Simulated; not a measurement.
**C7H5O2 (charge -1): harmonic frequencies at the relaxed geometry**

A script is to give harmonic frequencies at the relaxed geometry; the system is C7H5O2 (charge -1). SMILES: [O-]C(=O)c1ccccc1.

Program: the Python package of the program. Level of theory: B3LYP/6-31G*. These are calculated values, not measurements.

**1. The structure**

Bond lengths: O1–C2 1.272 Å, C2–O3 1.272 Å, C2–C4 1.517 Å, C4–C5 1.405 Å, C5–C6 1.397 Å, C6–C7 1.394 Å, C7–C8 1.394 Å, C4–C9 1.405 Å, C8–C9 1.397 Å, C5–H10 1.089 Å, C6–H11 1.085 Å, C7–H12 1.085 Å, C8–H13 1.085 Å, C9–H14 1.089 Å. Angles (14 of 21 angles, heavy atoms first): O1–C2–O3 125.7°, O1–C2–C4 117.2°, O3–C2–C4 117.2°, C2–C4–C5 120.9°, C2–C4–C9 120.9°, C5–C4–C9 118.1°, C4–C5–C6 121.0°, C5–C6–C7 120.0°, C6–C7–C8 119.9°, C7–C8–C9 120.0°, C4–C9–C8 121.0°, C4–C5–H10 119.0°, C6–C5–H10 120.0°, C5–C6–H11 119.6°.

The script holds or builds the structure itself.

**2. The code**

run_freq.py reads:

```python
"""Harmonic frequencies of C7H5O2(-) at its relaxed geometry."""

import itertools

import dft
from ase.data import atomic_numbers, covalent_radii
import numpy as np


def main() -> None:
    geometry_ang = [
        ("O", (3.0674, -0.8673, -0.0202)),
        ("C", (2.3868, 0.1935, 0.1522)),
        ("O", (2.8611, 1.348, 0.3982)),
        ("C", (0.8776, 0.0711, 0.056)),
        ("C", (0.269, -1.1662, -0.2126)),
        ("C", (-1.1207, -1.2802, -0.3014)),
        ("C", (-1.9251, -0.1561, -0.1227)),
        ("C", (-1.3405, 1.0806, 0.1445)),
        ("C", (0.0494, 1.192, 0.2329)),
        ("H", (0.898, -2.0441, -0.3521)),
        ("H", (-1.5667, -2.2474, -0.5099)),
        ("H", (-3.0046, -0.2436, -0.1916)),
        ("H", (-1.9586, 1.9616, 0.2851)),
        ("H", (0.5068, 2.158, 0.4417)),
    ]
    c7h5o2 = dft.Crystal.molecule()
    for symbol, xyz in geometry_ang:
        c7h5o2 = c7h5o2.atom(symbol, xyz)

    model = c7h5o2.calculation()
    model = model.basis(gaussian="6-31G*").functional("b3lyp")
    model = model.charge(-1).scf(lower_state_search="standard")
    symbols = [site.symbol for site in c7h5o2.cartesian_sites]
    start = np.array([site.position_ang for site in c7h5o2.cartesian_sites], dtype=float)
    summary = model.relax(force_tolerance=0.003, max_steps=100).run(threads=1).report
    end = np.array(summary["positions_ang"])

    # pairs closer than 1.2 times the sum of covalent radii, before or after
    radius = [covalent_radii[atomic_numbers[s]] for s in symbols]
    span = lambda where, i, j: np.linalg.norm(where[i] - where[j])
    bonded = [(i, j) for i, j in itertools.combinations(range(len(symbols)), 2) if min(span(start, i, j), span(end, i, j)) < 1.2 * (radius[i] + radius[j])]
    print("pair        before    after (A)")
    for i, j in bonded:
        print(f"{symbols[i]}{i}-{symbols[j]}{j}".ljust(10), f"{span(start, i, j):8.4f} {span(end, i, j):8.4f}")

    # same settings at the minimum
    minimum = dft.Crystal.molecule()
    for symbol, place in zip(symbols, end):
        minimum = minimum.atom(symbol, place.tolist())
    vibrating = (
        minimum.calculation()
        .basis(gaussian="6-31G*")
        .functional("b3lyp")
        .charge(-1)
        .scf(lower_state_search="standard")
        .phonons(temperatures=(298.15, 498.15, 100))
    )
    vib = vibrating.run(threads=1).report["vibrations"]
    sums = vib["harmonic_sums"]
    modes = [m["omega_inv_cm"] for m in sums["modes_at_gamma"] if m["rigid_motion"] == "no"]
    print("frequencies (1/cm):", " ".join(f"{w:.0f}" for w in modes))
    print("imaginary modes:", sum(w < 0 for w in modes), " zero-point energy:", round(sums["zero_point_energy_ev"], 4), "eV")
    print("T (K)   F_vib (eV)   S_vib (meV/K)   C_vib (meV/K)")
    for row in zip(sums["temperatures_k"], sums["vibrational_free_energy_ev"], vib["entropy_ev_per_k"], vib["heat_capacity_ev_per_k"]):
        print(f"{row[0]:6.1f} {row[1]:11.4f} {1000 * row[2]:13.4f} {1000 * row[3]:15.4f}")


if __name__ == "__main__":
    main()
```

**3. The calls as engine input**

The package turns the script's settings into the engine's input (first run):

```yaml
crystal:
  periodic: [false, false, false]
  atoms:
    - { symbol: O, position_ang: [3.0674, -0.8673, -0.0202] }
    - { symbol: C, position_ang: [2.3868, 0.1935, 0.1522] }
    - { symbol: O, position_ang: [2.8611, 1.348, 0.3982] }
    - { symbol: C, position_ang: [0.8776, 0.0711, 0.056] }
    - { symbol: C, position_ang: [0.269, -1.1662, -0.2126] }
    - { symbol: C, position_ang: [-1.1207, -1.2802, -0.3014] }
    - { symbol: C, position_ang: [-1.9251, -0.1561, -0.1227] }
    - { symbol: C, position_ang: [-1.3405, 1.0806, 0.1445] }
    - { symbol: C, position_ang: [0.0494, 1.192, 0.2329] }
    - { symbol: H, position_ang: [0.898, -2.0441, -0.3521] }
    - { symbol: H, position_ang: [-1.5667, -2.2474, -0.5099] }
    - { symbol: H, position_ang: [-3.0046, -0.2436, -0.1916] }
    - { symbol: H, position_ang: [-1.9586, 1.9616, 0.2851] }
    - { symbol: H, position_ang: [0.5068, 2.158, 0.4417] }
basis:
  gaussian:
    orbitals: "6-31G*"
hamiltonian:
  xc: b3lyp
total_charge: -1.0
scf:
  lower_state_search: standard
relax:
  f_tol: 0.003
  max_steps: 100
```

**4. Launch**

Launch:

```bash
$ python run_freq.py
```

The program printed:

```text
pair        before    after (A)
O0-C1        1.2721   1.2566
C1-O2        1.2721   1.2566
C1-C3        1.5172   1.5563
C3-C4        1.4048   1.4001
C3-C8        1.4049   1.4001
C4-C5        1.3972   1.3966
C4-H9        1.0889   1.0867
C5-C6        1.3938   1.3988
C5-H10       1.0853   1.0903
C6-C7        1.3938   1.3988
C6-H11       1.0852   1.0896
C7-C8        1.3972   1.3966
C7-H12       1.0853   1.0903
C8-H13       1.0890   1.0867
frequencies (1/cm): 71 162 216 365 427 452 503 633 680 695 719 808 819 862 922 980 989 1017 1047 1076 1123 1175 1183 1317 1356 1357 1484 1518 1632 1644 1748 3130 3141 3163 3202 3203
imaginary modes: 0  zero-point energy: 2.7784 eV
T (K)   F_vib (eV)   S_vib (meV/K)   C_vib (meV/K)
 298.1      2.6989        0.6393          0.8721
 398.1      2.6200        0.9418          1.2293
 498.1      2.5103        1.2508          1.5288
```

It took 13 min on 1 thread of Arm Neoverse V1, shared host; peak memory 0.49 GiB.

**5. What changed from run to run**

The engine's inputs for the other runs:

Run 2, against run 1:

```diff
@@ -4,14 +4,14 @@
-    - { symbol: O, position_ang: [3.0674, -0.8673, -0.0202] }
-    - { symbol: C, position_ang: [2.3868, 0.1935, 0.1522] }
-    - { symbol: O, position_ang: [2.8611, 1.348, 0.3982] }
-    - { symbol: C, position_ang: [0.8776, 0.0711, 0.056] }
-    - { symbol: C, position_ang: [0.269, -1.1662, -0.2126] }
-    - { symbol: C, position_ang: [-1.1207, -1.2802, -0.3014] }
-    - { symbol: C, position_ang: [-1.9251, -0.1561, -0.1227] }
-    - { symbol: C, position_ang: [-1.3405, 1.0806, 0.1445] }
-    - { symbol: C, position_ang: [0.0494, 1.192, 0.2329] }
-    - { symbol: H, position_ang: [0.898, -2.0441, -0.3521] }
-    - { symbol: H, position_ang: [-1.5667, -2.2474, -0.5099] }
-    - { symbol: H, position_ang: [-3.0046, -0.2436, -0.1916] }
-    - { symbol: H, position_ang: [-1.9586, 1.9616, 0.2851] }
-    - { symbol: H, position_ang: [0.5068, 2.158, 0.4417] }
+    - { symbol: O, position_ang: [3.050185456937228, -0.8755357372841852, -0.022527182481368504] }
+    - { symbol: C, position_ang: [2.41806393254287, 0.19602695929932976, 0.15422233536569524] }
+    - { symbol: O, position_ang: [2.8426491037728825, 1.353241940441037, 0.39844602188308326] }
+    - { symbol: C, position_ang: [0.8699836842162203, 0.07054243149667008, 0.055392214881958] }
+    - { symbol: C, position_ang: [0.26639317617699676, -1.1640397104020574, -0.2124103928294204] }
+    - { symbol: C, position_ang: [-1.122331584020712, -1.2818061043401812, -0.30177585709536286] }
+    - { symbol: C, position_ang: [-1.934252352745748, -0.15682802222825606, -0.1232956438058179] }
+    - { symbol: C, position_ang: [-1.3424344871734646, 1.0819649948710626, 0.14464419744217094] }
+    - { symbol: C, position_ang: [0.04723357204621191, 1.1894884026455448, 0.23223831868629652] }
+    - { symbol: H, position_ang: [0.928294126044215, -2.015605521441544, -0.3452245133495891] }
+    - { symbol: H, position_ang: [-1.5776767432497893, -2.2501641251808255, -0.5108700212326348] }
+    - { symbol: H, position_ang: [-3.018078665836904, -0.24470650624582987, -0.19236295446762883] }
+    - { symbol: H, position_ang: [-1.969942139493085, 1.9625204100279028, 0.28476363071622324] }
+    - { symbol: H, position_ang: [0.541812920783079, 2.134800588341333, 0.4388598462863952] }
@@ -26,3 +26,5 @@
-relax:
-  f_tol: 0.003
-  max_steps: 100
+phonons:
+  temperatures:
+    t_min: 298.15
+    t_max: 498.15
+    t_step: 100.0
```

Lines on the test bed's own set-up are left out of the output.

**6. What each run gave**

One row for each of the 2 runs:

```csv
run,kind of run,energy from run 1 (eV),SCF cycles in all,CPU time (s)
1,relaxation,0.0000,61,69
2,phonons,0.0000,521,700
```

**7. The relaxation of run 1, step by step**

Relaxation path:

```csv
step,energy from step 1 (eV),largest force component (eV/Å)
1,0.0000,2.2092
2,-0.0454,1.1883
3,-0.0624,0.1236
4,-0.0626,0.0801
5,-0.0628,0.0019
```

Step 1 is the start.

Before: Bond lengths: O1–C2 1.272 Å, C2–O3 1.272 Å, C2–C4 1.517 Å, C4–C5 1.405 Å, C5–C6 1.397 Å, C6–C7 1.394 Å, C7–C8 1.394 Å, C4–C9 1.405 Å, C8–C9 1.397 Å, C5–H10 1.089 Å, C6–H11 1.085 Å, C7–H12 1.085 Å, C8–H13 1.085 Å, C9–H14 1.089 Å. Angles (14 of 21 angles, heavy atoms first): O1–C2–O3 125.7°, O1–C2–C4 117.2°, O3–C2–C4 117.2°, C2–C4–C5 120.9°, C2–C4–C9 120.9°, C5–C4–C9 118.1°, C4–C5–C6 121.0°, C5–C6–C7 120.0°, C6–C7–C8 119.9°, C7–C8–C9 120.0°, C4–C9–C8 121.0°, C4–C5–H10 119.0°, C6–C5–H10 120.0°, C5–C6–H11 119.6°.

After: Bond lengths: O1–C2 1.257 Å, C2–O3 1.257 Å, C2–C4 1.556 Å, C4–C5 1.400 Å, C5–C6 1.397 Å, C6–C7 1.399 Å, C7–C8 1.399 Å, C4–C9 1.400 Å, C8–C9 1.397 Å, C5–H10 1.087 Å, C6–H11 1.090 Å, C7–H12 1.090 Å, C8–H13 1.090 Å, C9–H14 1.087 Å. Angles (14 of 21 angles, heavy atoms first): O1–C2–O3 130.0°, O1–C2–C4 115.0°, O3–C2–C4 115.0°, C2–C4–C5 120.8°, C2–C4–C9 120.8°, C5–C4–C9 118.4°, C4–C5–C6 121.0°, C5–C6–C7 120.1°, C6–C7–C8 119.4°, C7–C8–C9 120.1°, C4–C9–C8 121.0°, C4–C5–H10 116.9°, C6–C5–H10 122.1°, C5–C6–H11 120.2°.

**8. Vibrations**

Frequencies (cm⁻¹; negative: imaginary): 71, 162, 216, 365, 427, 452, 503, 633, 680, 695, 719, 808, 819, 862, 922, 980, 989, 1017, 1047, 1076, 1123, 1175, 1183, 1317, 1356, 1357, 1484, 1518, 1632, 1644, 1748, 3130, 3141, 3163, 3202, 3203.

**9. Outcome**

```
                             quantity        value
                        runs compared            2
     moves of the relaxation of run 1            4
               energy gained in run 1     0.063 eV
last largest force component of run 1  0.0019 eV/Å
                    highest frequency    3203 cm⁻¹
                      imaginary modes            0
                    zero-point energy     2.778 eV
```

The dearest, run 2 (phonons), took some 10 times as long as run 1 (relaxation). Run 1: The relaxation took 4 moves; the largest shift is 0.042 Å. All frequencies are real, so the geometry is a minimum. The values are harmonic; measured fundamentals also hold anharmonic shifts, mostly downward for stretches. The frequencies are harmonic and unscaled, in a modest basis. The result belongs to the one conformer reached from this start, and soft torsions count as harmonic oscillators. b3lyp holds the VWN-RPA fit, as in Gaussian; the form of ORCA and Turbomole is b3lyp5. Anions want diffuse functions, which this basis lacks.
